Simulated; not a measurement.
**BaAl2Si2: one candidate structure**

Aim: relax BaAl2Si2 from this start, random cell with space group P2/m (No. 10), and see where it ends.

Method: DFT PBE, scalar-relativistic, plane waves, PAW.

## Step 1: The starting structure

It takes space group P2/m (No. 10, monoclinic). The conventional cell has a = 5.765 Å, b = 4.130 Å, c = 6.596 Å, α = 90.00°, β = 104.72°, γ = 90.00°. Around Ba (site symmetry 2/m) lie 4 Al at 2.33 Å. Around Al (site symmetry m) lie 1 Al at 2.16 Å and 2 Ba at 2.33 Å. Si (site symmetry 2) has 2 Si at 2.06 Å as nearest neighbours.

Coordinates:

```
Ba Al Si
1.0
     5.76531    0.00000    0.00000
     0.00000    4.12996    0.00000
    -1.67597    0.00000    6.37943
Ba Al Si
1 2 2
Direct
  0.00000 0.00000 0.50000
  0.00000 0.50000 0.33628
  0.00000 0.50000 0.66372
  0.50000 0.25000 0.50000
  0.50000 0.75000 0.50000
```

## Step 2: Rough relaxation on the coarse mesh

Input file input.yaml:

```yaml
crystal:
  lattice:
    - [5.765314992, 0.0, 0.0]
    - [0.0, 4.1299644127, 0.0]
    - [-1.6759707643, 0.0, 6.3794304663]
  atoms:
    - { symbol: Ba, position: [0.0, 0.0, 0.5] }
    - { symbol: Al, position: [0.0, 0.5, 0.3362805447] }
    - { symbol: Al, position: [0.0, 0.5, 0.6637194553] }
    - { symbol: Si, position: [0.5, 0.25, 0.5] }
    - { symbol: Si, position: [0.5, 0.75, 0.5] }
basis:
  ecutwfc: 420
kpoints:
  mp_grid: { grid: [4, 4, 4] }
hamiltonian:
  xc: pbe
scf:
  occupations: { method: gaussian, width: 0.1 }
  lower_state_search: "off"
output:
  forces: true
  stress: true
  eigenvalues: true
relax:
  adjacent_minimum: "off"
  f_tol: 0.04
  max_steps: 70
  cell: { stress_tol: 0.4 }
```

Command:

```sh
> dft run input.yaml --threads 1 --pin off --max-ram 2560MiB --backend cpu --events-out ev --progress --plain --runs-dir out
```

The program printed:

```text
Warning: RAYON_NUM_THREADS=1 ignored (pool sized by the plan → 1); use --threads N
Engine: dft, x86_64-unknown-linux-gnu
Pseudopotentials: kind: paw
Pseudopotential: Ba, paw, valence charge 10, recommended cutoff 420 eV (normal), Ba.paw
Pseudopotential: Al, paw, valence charge 3, recommended cutoff 420 eV (normal), Al.paw
Pseudopotential: Si, paw, valence charge 4, recommended cutoff 420 eV (normal), Si.paw
Functional definition: PBE
  parameter kappa = 0.804
  parameter beta = 0.06672455060314922
  exchange = pbe_x(kappa = kappa, mu = beta*pi^2/3)
  correlation = pbe_c(beta = beta)
Crystal: 5 atoms, lattice volume = 151.898 Å³
Basis set: ecut = 420 eV, 2961 PW (Γ), exchange–correlation on 80×60×90 points (8 copies of the dense FFT grid, shifted against one another)
Bands: 17, of which v1, the nominal top of the filled ones, is band 12 counted from 1 (11 counted from 0)
Symmetry: 4 space group operations
Space group: P2/m (ITA 10), of the structure as read, at distance tolerance 5.3e-5 Å
k-points: 30 of 64
Non-local potential: Ba, projectors of the file, l = 0: 3, l = 1: 2, l = 2: 2, l = 3: 2
Non-local potential: Al, projectors of the file, l = 0: 2, l = 1: 2, l = 2: 1
Non-local potential: Si, projectors of the file, l = 0: 2, l = 1: 2, l = 2: 2
PAW form: soft (Blöchl's): semilocal exchange-correlation on the pseudo side does not see the compensation charge
PAW one-centre angular grid: Ba, 194 points (default); XC on 64 Gauss nodes
PAW one-centre angular grid: Al, 110 points (default); XC on 64 Gauss nodes
PAW one-centre angular grid: Si, 110 points (default); XC on 64 Gauss nodes
Initial density: superposition of atomic densities (neutral atoms: chi_scale 0, normalization atom), corrected by the library's trained network
Initial wavefunctions: pseudopotential atomic-orbital guess
Functional: x = pbe(κ = 0.804, μ = 0.2195149727645171), c = pbe(β = 0.06672455060314922)
SCF iter   1: F=—  HF=-8283.021448 eV  |F-HF|=—  |Δ(HF+E_count)|=         —  Δρ=9.70e-3  dr2=4.01e-1  ethr=1.77e-3  ⟨swp⟩=8.8  Hψ=3987  notcnv=0
preconditioner: auto → LDOS  [metal: Δε(μ)=0.048 eV  Ē_g=7.625 eV  σ=0.100 eV  W_gap=0.26  n_scr=26 (ndim 8)  ℏωp=13.6 eV  f_vac=0.141  D(μ)=2.22/eV (n_scr^D=8)  β→1.0]
SCF iter   2: F=—  HF=-8282.990182 eV  |F-HF|=—  |Δ(HF+E_count)|=   3.13e-2  Δρ=8.05e-3  dr2=2.57e-1  ethr=1.67e-3  ⟨swp⟩=3.1  Hψ=1220  notcnv=0  defer=17
SCF iter   3: F=—  HF=-8282.928635 eV  |F-HF|=—  |Δ(HF+E_count)|=   6.15e-2  Δρ=1.15e-3  dr2=3.64e-3  ethr=1.07e-3  ⟨swp⟩=2.1  Hψ=818  notcnv=0  defer=17
SCF iter   4: F=—  HF=-8282.928831 eV  |F-HF|=—  |Δ(HF+E_count)|=   1.96e-4  Δρ=3.33e-4  dr2=2.40e-4  ethr=1.51e-5  ⟨swp⟩=2.0  Hψ=970  notcnv=0  defer=17
SCF iter   5: F=—  HF=-8282.928907 eV  |F-HF|=—  |Δ(HF+E_count)|=   7.59e-5  Δρ=1.13e-4  dr2=2.92e-5  ethr=1.00e-6  ⟨swp⟩=2.1  Hψ=748  notcnv=0  defer=17
SCF iter   6: F=—  HF=-8282.928987 eV  |F-HF|=—  |Δ(HF+E_count)|=   7.98e-5  Δρ=2.96e-5  dr2=1.28e-6  ethr=1.22e-7  ⟨swp⟩=2.3  Hψ=779  notcnv=0  defer=17
SCF iter   7: F=—  HF=-8282.928988 eV  |F-HF|=—  |Δ(HF+E_count)|=   1.02e-6  Δρ=9.17e-6  dr2=1.48e-7  ethr=5.34e-9  ⟨swp⟩=2.3  Hψ=853  notcnv=0  defer=17
SCF iter   8: F=-8282.928988 eV  HF=-8282.928988 eV  |F-HF|=2.54e-9  |Δ(HF+E_count)|=   7.02e-8  Δρ=2.56e-6  dr2=1.19e-8  ethr=4.17e-10  ⟨swp⟩=10.0  Hψ=2752  notcnv=0
SCF 1 converged in 8 iterations: F = -8282.928988 eV  dr2 = 1.19e-8
relax step   1: F+E_penalty+E_count = -8282.92898812 eV  Δ(F+E_penalty+E_count) = +0.000e0 eV  max|allowed force component| = 9.070e0 eV/Å  Δτ_max = 0.0000 Å  P = +26.609 GPa  Ω = 151.898 Å³  (8 SCF iters, dr2 threshold 1.00e-7 eV, accepted)
[... from here on, the SCF cycles and remarks between the steps are left out ...]
relax step   2: F+E_penalty+E_count = -8286.80748826 eV  Δ(F+E_penalty+E_count) = -3.879e0 eV  max|allowed force component| = 4.540e0 eV/Å  Δτ_max = 0.1223 Å  P = +14.926 GPa  Ω = 161.345 Å³  energy of the carried Pulay correction = -1.016e-3 eV  (7 SCF iters, dr2 threshold 5.00e-7 eV, accepted)
relax step   3: F+E_penalty+E_count = -8288.98862854 eV  Δ(F+E_penalty+E_count) = -2.181e0 eV  max|allowed force component| = 2.415e0 eV/Å  Δτ_max = 0.1173 Å  P = +8.289 GPa  Ω = 171.566 Å³  energy of the carried Pulay correction = -2.050e-3 eV  (7 SCF iters, dr2 threshold 5.00e-7 eV, accepted)
relax step   4: F+E_penalty+E_count = -8290.83654704 eV  Δ(F+E_penalty+E_count) = -1.848e0 eV  max|allowed force component| = 1.836e0 eV/Å  Δτ_max = 0.1989 Å  P = +4.758 GPa  Ω = 178.768 Å³  energy of the carried Pulay correction = -2.739e-3 eV  (7 SCF iters, dr2 threshold 5.00e-7 eV, accepted)
relax step   5: F+E_penalty+E_count = -8292.17111017 eV  Δ(F+E_penalty+E_count) = -1.335e0 eV  max|allowed force component| = 1.727e0 eV/Å  Δτ_max = 0.1955 Å  P = +3.185 GPa  Ω = 183.199 Å³  energy of the carried Pulay correction = -3.149e-3 eV  (6 SCF iters, dr2 threshold 5.00e-7 eV, accepted)
relax step   6: F+E_penalty+E_count = -8293.16429713 eV  Δ(F+E_penalty+E_count) = -9.932e-1 eV  max|allowed force component| = 1.396e0 eV/Å  Δτ_max = 0.2000 Å  P = +1.004 GPa  Ω = 189.981 Å³  energy of the carried Pulay correction = -3.756e-3 eV  (6 SCF iters, dr2 threshold 5.00e-7 eV, accepted)
relax step   7: F+E_penalty+E_count = -8293.83193379 eV  Δ(F+E_penalty+E_count) = -6.676e-1 eV  max|allowed force component| = 6.604e-1 eV/Å  Δτ_max = 0.1947 Å  P = +0.835 GPa  Ω = 190.345 Å³  energy of the carried Pulay correction = -3.788e-3 eV  (6 SCF iters, dr2 threshold 5.00e-7 eV, accepted)
relax step   8: F+E_penalty+E_count = -8294.34200855 eV  Δ(F+E_penalty+E_count) = -5.101e-1 eV  max|allowed force component| = 8.064e-1 eV/Å  Δτ_max = 0.1705 Å  P = +0.013 GPa  Ω = 187.235 Å³  energy of the carried Pulay correction = -3.514e-3 eV  (8 SCF iters, dr2 threshold 5.00e-7 eV, accepted)
relax step   9: F+E_penalty+E_count = -8294.69797250 eV  Δ(F+E_penalty+E_count) = -3.560e-1 eV  max|allowed force component| = 7.453e-1 eV/Å  Δτ_max = 0.1654 Å  P = -0.283 GPa  Ω = 180.483 Å³  energy of the carried Pulay correction = -2.899e-3 eV  (8 SCF iters, dr2 threshold 5.00e-7 eV, accepted)
relax step  10: F+E_penalty+E_count = -8294.71589246 eV  Δ(F+E_penalty+E_count) = -1.792e-2 eV  max|allowed force component| = 9.427e-1 eV/Å  Δτ_max = 0.1086 Å  P = +1.260 GPa  Ω = 173.364 Å³  energy of the carried Pulay correction = -2.225e-3 eV  (6 SCF iters, dr2 threshold 5.00e-7 eV, accepted)
relax step  11: F+E_penalty+E_count = -8294.93782310 eV  Δ(F+E_penalty+E_count) = -2.219e-1 eV  max|allowed force component| = 6.857e-1 eV/Å  Δτ_max = 0.1065 Å  P = -0.051 GPa  Ω = 172.610 Å³  energy of the carried Pulay correction = -2.151e-3 eV  (6 SCF iters, dr2 threshold 5.00e-7 eV, accepted)
relax step  12: F+E_penalty+E_count = -8295.02285210 eV  Δ(F+E_penalty+E_count) = -8.503e-2 eV  max|allowed force component| = 1.772e0 eV/Å  Δτ_max = 0.1258 Å  P = +0.877 GPa  Ω = 167.387 Å³  energy of the carried Pulay correction = -1.635e-3 eV  (7 SCF iters, dr2 threshold 5.00e-7 eV, accepted)
relax step  13: F+E_penalty+E_count = -8295.13142752 eV  Δ(F+E_penalty+E_count) = -1.086e-1 eV  max|allowed force component| = 4.423e-1 eV/Å  Δτ_max = 0.0532 Å  P = -1.500 GPa  Ω = 166.337 Å³  energy of the carried Pulay correction = -1.529e-3 eV  (8 SCF iters, dr2 threshold 5.00e-7 eV, accepted)
relax step  14: F+E_penalty+E_count = -8295.31680284 eV  Δ(F+E_penalty+E_count) = -1.854e-1 eV  max|allowed force component| = 7.592e-1 eV/Å  Δτ_max = 0.1654 Å  P = -0.851 GPa  Ω = 162.799 Å³  energy of the carried Pulay correction = -1.168e-3 eV  (7 SCF iters, dr2 threshold 5.00e-7 eV, accepted)
relax step  15: F+E_penalty+E_count = -8295.50806307 eV  Δ(F+E_penalty+E_count) = -1.913e-1 eV  max|allowed force component| = 1.310e-1 eV/Å  Δτ_max = 0.0691 Å  P = -0.985 GPa  Ω = 155.636 Å³  energy of the carried Pulay correction = -4.096e-4 eV  (7 SCF iters, dr2 threshold 5.00e-7 eV, accepted)
relax step  16: F+E_penalty+E_count = -8295.63985990 eV  Δ(F+E_penalty+E_count) = -1.318e-1 eV  max|allowed force component| = 1.784e-1 eV/Å  Δτ_max = 0.0582 Å  P = -0.665 GPa  Ω = 146.043 Å³  energy of the carried Pulay correction = +6.622e-4 eV  (6 SCF iters, dr2 threshold 5.00e-7 eV, accepted)
relax step  17: F+E_penalty+E_count = -8295.72270260 eV  Δ(F+E_penalty+E_count) = -8.284e-2 eV  max|allowed force component| = 1.834e-1 eV/Å  Δτ_max = 0.1091 Å  P = +0.381 GPa  Ω = 135.273 Å³  energy of the carried Pulay correction = +1.951e-3 eV  (7 SCF iters, dr2 threshold 5.00e-7 eV, accepted)
relax step  18: F+E_penalty+E_count = -8295.74030855 eV  Δ(F+E_penalty+E_count) = -1.761e-2 eV  max|allowed force component| = 3.855e-1 eV/Å  Δτ_max = 0.1957 Å  P = +0.042 GPa  Ω = 129.271 Å³  energy of the carried Pulay correction = +2.713e-3 eV  (7 SCF iters, dr2 threshold 5.00e-7 eV, accepted)
relax step  19: F+E_penalty+E_count = -8295.79093541 eV  Δ(F+E_penalty+E_count) = -5.063e-2 eV  max|allowed force component| = 1.704e-1 eV/Å  Δτ_max = 0.1620 Å  P = -0.236 GPa  Ω = 131.053 Å³  energy of the carried Pulay correction = +2.483e-3 eV  (6 SCF iters, dr2 threshold 5.00e-7 eV, accepted)
relax step  20: F+E_penalty+E_count = -8295.85850734 eV  Δ(F+E_penalty+E_count) = -6.757e-2 eV  max|allowed force component| = 2.383e-1 eV/Å  Δτ_max = 0.1955 Å  P = -0.628 GPa  Ω = 131.276 Å³  energy of the carried Pulay correction = +2.455e-3 eV  (6 SCF iters, dr2 threshold 5.00e-7 eV, accepted)
relax step  21: F+E_penalty+E_count = -8295.91558484 eV  Δ(F+E_penalty+E_count) = -5.708e-2 eV  max|allowed force component| = 2.052e-1 eV/Å  Δτ_max = 0.1950 Å  P = -0.634 GPa  Ω = 128.951 Å³  energy of the carried Pulay correction = +2.754e-3 eV  (7 SCF iters, dr2 threshold 5.00e-7 eV, accepted)
relax step  22: F+E_penalty+E_count = -8295.95805846 eV  Δ(F+E_penalty+E_count) = -4.247e-2 eV  max|allowed force component| = 2.446e-1 eV/Å  Δτ_max = 0.0920 Å  P = +1.098 GPa  Ω = 121.398 Å³  energy of the carried Pulay correction = +3.762e-3 eV  (7 SCF iters, dr2 threshold 5.00e-7 eV, accepted)
relax step  23: F+E_penalty+E_count = -8295.97103546 eV  Δ(F+E_penalty+E_count) = -1.298e-2 eV  max|allowed force component| = 2.612e-1 eV/Å  Δτ_max = 0.1200 Å  P = +0.864 GPa  Ω = 122.569 Å³  energy of the carried Pulay correction = +3.602e-3 eV  (6 SCF iters, dr2 threshold 5.00e-7 eV, accepted)
relax step  24: F+E_penalty+E_count = -8295.99172865 eV  Δ(F+E_penalty+E_count) = -2.069e-2 eV  max|allowed force component| = 2.243e-1 eV/Å  Δτ_max = 0.0987 Å  P = -0.497 GPa  Ω = 128.134 Å³  energy of the carried Pulay correction = +2.861e-3 eV  (7 SCF iters, dr2 threshold 5.00e-7 eV, accepted)
relax step  25: F+E_penalty+E_count = -8296.08042656 eV  Δ(F+E_penalty+E_count) = -8.870e-2 eV  max|allowed force component| = 1.028e-1 eV/Å  Δτ_max = 0.0820 Å  P = -0.600 GPa  Ω = 127.114 Å³  energy of the carried Pulay correction = +2.994e-3 eV  (6 SCF iters, dr2 threshold 5.00e-7 eV, accepted)
relax step  26: F+E_penalty+E_count = -8296.10513389 eV  Δ(F+E_penalty+E_count) = -2.471e-2 eV  max|allowed force component| = 2.004e-1 eV/Å  Δτ_max = 0.0664 Å  P = -0.063 GPa  Ω = 123.443 Å³  energy of the carried Pulay correction = +3.484e-3 eV  (7 SCF iters, dr2 threshold 5.00e-7 eV, accepted)
relax step  27: F+E_penalty+E_count = -8296.07153160 eV  Δ(F+E_penalty+E_count) = +3.360e-2 eV  max|allowed force component| = 7.656e-1 eV/Å  Δτ_max = 0.0547 Å  P = -0.433 GPa  Ω = 122.995 Å³  energy of the carried Pulay correction = +3.545e-3 eV  (5 SCF iters, dr2 threshold 5.00e-7 eV, rejected (line search))
relax step  28: F+E_penalty+E_count = -8296.11529424 eV  Δ(F+E_penalty+E_count) = -1.016e-2 eV  max|allowed force component| = 7.043e-2 eV/Å  Δτ_max = 0.0080 Å  P = -0.113 GPa  Ω = 123.598 Å³  energy of the carried Pulay correction = +3.463e-3 eV  (8 SCF iters, accepted)
relax step  29: F+E_penalty+E_count = -8296.12103699 eV  Δ(F+E_penalty+E_count) = -5.743e-3 eV  max|allowed force component| = 7.389e-3 eV/Å  Δτ_max = 0.0659 Å  P = -0.125 GPa  Ω = 123.344 Å³  energy of the carried Pulay correction = +3.497e-3 eV  (5 SCF iters, dr2 threshold 5.00e-7 eV, accepted)
relax step  30: F+E_penalty+E_count = -8296.28035036 eV  Δ(F+E_penalty+E_count) = -1.593e-1 eV  max|allowed force component| = 3.861e-2 eV/Å  Δτ_max = 0.0000 Å  P = +0.569 GPa  Ω = 123.344 Å³  stress off target by 1.50e0 GPa  SCF on the basis re-selected at this cell (its energy is not comparable with the rows above)  (5 SCF iters)
relax step  31: F+E_penalty+E_count = -8296.28425001 eV  Δ(F+E_penalty+E_count) = -3.900e-3 eV  max|allowed force component| = 5.488e-2 eV/Å  Δτ_max = 0.0077 Å  P = +0.145 GPa  Ω = 124.231 Å³  energy of the carried Pulay correction = -1.234e-4 eV  (5 SCF iters, dr2 threshold 5.00e-7 eV, accepted)
relax step  32: F+E_penalty+E_count = -8296.28611421 eV  Δ(F+E_penalty+E_count) = -1.864e-3 eV  max|allowed force component| = 3.321e-3 eV/Å  Δτ_max = 0.0077 Å  P = -0.005 GPa  Ω = 124.454 Å³  energy of the carried Pulay correction = -1.594e-4 eV  (4 SCF iters, dr2 threshold 5.00e-7 eV, accepted)
relax step  33: F+E_penalty+E_count = -8296.28629925 eV  Δ(F+E_penalty+E_count) = -1.850e-4 eV  max|allowed force component| = 3.342e-3 eV/Å  Δτ_max = 0.0000 Å  P = -0.003 GPa  Ω = 124.454 Å³  stress off target by 3.16e-2 GPa  SCF on the basis re-selected at this cell (its energy is not comparable with the rows above)  (4 SCF iters)
basis re-selected at this cell: Δ(F+E_penalty+E_count) = -1.850e-4 eV, ΔP = +0.003 GPa vs the last step (what re-selecting the basis moved, of the pressure what is left beyond the Pulay correction that the steps carried, after the strain that the cell walked since its last selection, with what the two solves' SCF thresholds leave and, on support functions, any second-order correction that the steps lacked; it is no measure of the basis error at this ecutwfc). This SCF's stress stands 3.16e-2 GPa from its target on what of the cell is left free (relax.cell.stress_tol is 4.00e-1 GPa) and its largest allowed force component is 3.34e-3 eV/Å (relax.f_tol is 4.00e-2 eV/Å): within both
SCF converged after 4 iterations
Free energy (F): -8296.286299 eV
Harris-Foulkes:  -8296.286299 eV  (|F-HF|=2.33e-10)
Internal energy: -8296.283807 eV  (E = F + TS)
E sigma→0 (E₀):  -8296.285053 eV
Entropy (-TS):   -0.002493 eV (-0.499 meV/atom)
Fermi energy:    6.977750 eV
--- Per-component energies (eV) ---
  E_band       = -32.594831
  E_kinetic    = 290.286590
  E_local      = -385.872876  (includes V_loc(G=0)·N_el)
  E_nonlocal   = 130.248199
  E_hartree    = 132.443668
  E_xc         = -355.825972
  E_vxc        = -284.316210  (∫ρ·V_xc dr)
  E_paw        = -7185.856569  (= ΣΔE_a)
  E_vpaw       = -47.828022  (= ΣTr[D̂ρ^β])
  E_aug_tail   = 0.000008  (compensation charges beyond the density's cutoff)
  E_ewald      = -921.706856
  E_smearing   = -0.002493  (= −TS)
  E_closure    = -0.000000  (closes the sum)
  Σ components = -8296.286299   (vs F -8296.286299, Δ=0.00e0)
--- Forces (eV/Å), atoms counted from 1 ---
  atom   1  Ba     0.00000000     0.00000000     0.00000000
  atom   2  Al     0.00325529     0.00000000    -0.00334194
  atom   3  Al    -0.00325529    -0.00000000     0.00334194
  atom   4  Si     0.00000000    -0.00192144     0.00000000
  atom   5  Si    -0.00000000     0.00192144    -0.00000000
  max |Σ_I F_I| component: 4.34e-19 eV/Å
--- Stress (GPa, compression-positive) ---
        0.005031       0.000000       0.024575
        0.000000       0.001517      -0.000000
        0.024575      -0.000000      -0.015104
  P = ⅓ Tr σ = -0.0029 GPa (-0.029 kbar)
--- Band table (eV; the first three rows and the last of 30) ---
  k-point 0: bands = ["-20.7437", "-6.2762", "-6.0837", "-5.8833", "-3.0373", "0.6302", "1.0079", "3.8856", "4.3745", "5.6268", "5.6884", "5.9798", "8.0950", "8.7336", "8.7350", "9.6345", "9.6553"]
  k-point 1: bands = ["-20.7315", "-6.2285", "-6.1892", "-6.0688", "-2.5542", "0.9151", "1.1352", "2.7587", "3.4457", "4.8727", "4.8919", "7.1019", "7.4137", "8.2080", "8.9069", "9.4932", "10.7239"]
  k-point 2: bands = ["-20.7196", "-6.2849", "-6.1846", "-6.1420", "-2.4062", "1.4423", "1.6576", "1.8379", "3.1878", "3.8847", "4.2395", "5.9914", "7.1056", "8.1373", "9.6783", "11.1439", "11.4645"]
  k-point 29: bands = ["-20.7323", "-6.4305", "-6.2868", "-5.8808", "-1.5348", "-1.3273", "2.1172", "3.6547", "5.0260", "5.0592", "5.4632", "5.9337", "7.2007", "7.4020", "7.4557", "8.0703", "10.0063"]
--- Relaxed structure (31 steps of the walk, 30 accepted, 2 SCFs on fresh bases) ---
  F+E_penalty+E_count = -8296.28629925 eV   max|allowed force component| = 3.342e-3 eV/Å   (the final SCF, on the basis selected at the relaxed cell)
  cell:  # Å, volume = 124.4536 Å³
    - [6.182552780478751, 0.0, -0.8507315774648204]
    - [0.0, 5.9165613807425945, 0.0]
    - [-2.7386119708386256, 0.0, 3.779119867901617]
  atoms:
    - { symbol: Ba, position: [2.7755575615628914e-17, 1.4701173083352334e-19, 0.5000000000000001] }
    - { symbol: Al, position: [0.17182952415732924, 0.5000000000000002, 0.4009917154527793] }
    - { symbol: Al, position: [-0.17182952415732888, 0.5000000000000002, 0.5990082845472215] }
    - { symbol: Si, position: [0.5000000000000001, 0.1975668897306982, 0.5000000000000001] }
    - { symbol: Si, position: [0.5000000000000001, 0.8024331102693023, 0.5000000000000001] }
```

It took 1.9 min on 1 thread of Intel Xeon 6975P-C (Granite Rapids), shared host; peak memory 0.5 GiB.

Relaxation path:

```csv
step,energy from step 1 (eV/cell),largest force component (eV/Å),pressure (GPa),volume (Å³)
1,0.0000,9.0698,26.61,151.90
2,-3.8785,4.5398,14.93,161.35
3,-6.0596,2.4152,8.29,171.57
4,-7.9076,1.8359,4.76,178.77
5,-9.2421,1.7267,3.19,183.20
6,-10.2353,1.3957,1.00,189.98
7,-10.9029,0.6604,0.83,190.35
8,-11.4130,0.8064,0.01,187.24
9,-11.7690,0.7453,-0.28,180.48
10,-11.7869,0.9427,1.26,173.36
11,-12.0088,0.6857,-0.05,172.61
12,-12.0939,1.7720,0.88,167.39
13,-12.2024,0.4423,-1.50,166.34
14,-12.3878,0.7592,-0.85,162.80
15,-12.5791,0.1310,-0.98,155.64
16,-12.7109,0.1784,-0.67,146.04
17,-12.7937,0.1834,0.38,135.27
18,-12.8113,0.3855,0.04,129.27
19,-12.8619,0.1704,-0.24,131.05
20,-12.9295,0.2383,-0.63,131.28
21,-12.9866,0.2052,-0.63,128.95
22,-13.0291,0.2446,1.10,121.40
23,-13.0420,0.2612,0.86,122.57
24,-13.0627,0.2243,-0.50,128.13
25,-13.1514,0.1028,-0.60,127.11
26,-13.1761,0.2004,-0.06,123.44
27,-13.1425,0.7656,-0.43,123.00
28,-13.1863,0.0704,-0.11,123.60
29,-13.1920,0.0074,-0.13,123.34
30,-13.3514,0.0386,0.57,123.34
31,-13.3553,0.0549,0.15,124.23
32,-13.3571,0.0033,-0.01,124.45
33,-13.3573,0.0033,0.00,124.45
```

Step 1 is the start. Steps 30, 33 each repeat the geometry before them on a plane-wave basis chosen anew, so the energy can jump there without any move. Step 27 was tried and not accepted.

|  | before | after | change |
| --- | --- | --- | --- |
| a (Å) | 5.765 | 6.241 | +8.2 % |
| b (Å) | 4.130 | 5.917 | +43.3 % |
| c (Å) | 6.596 | 4.667 | -29.2 % |
| β (°) | 104.72 | 133.76 | +27.7 % |
| volume (Å³/atom) | 30.38 | 24.89 | -18.1 % |
| shortest distance (Å) | 2.065 | 2.338 | +13.2 % |
| space group (0.01 Å) | P2/m | P2/m | same |

The run keeps the 4 symmetry operations of the start, so it could not have lowered the symmetry.

(Continued in part 2 of 4.)
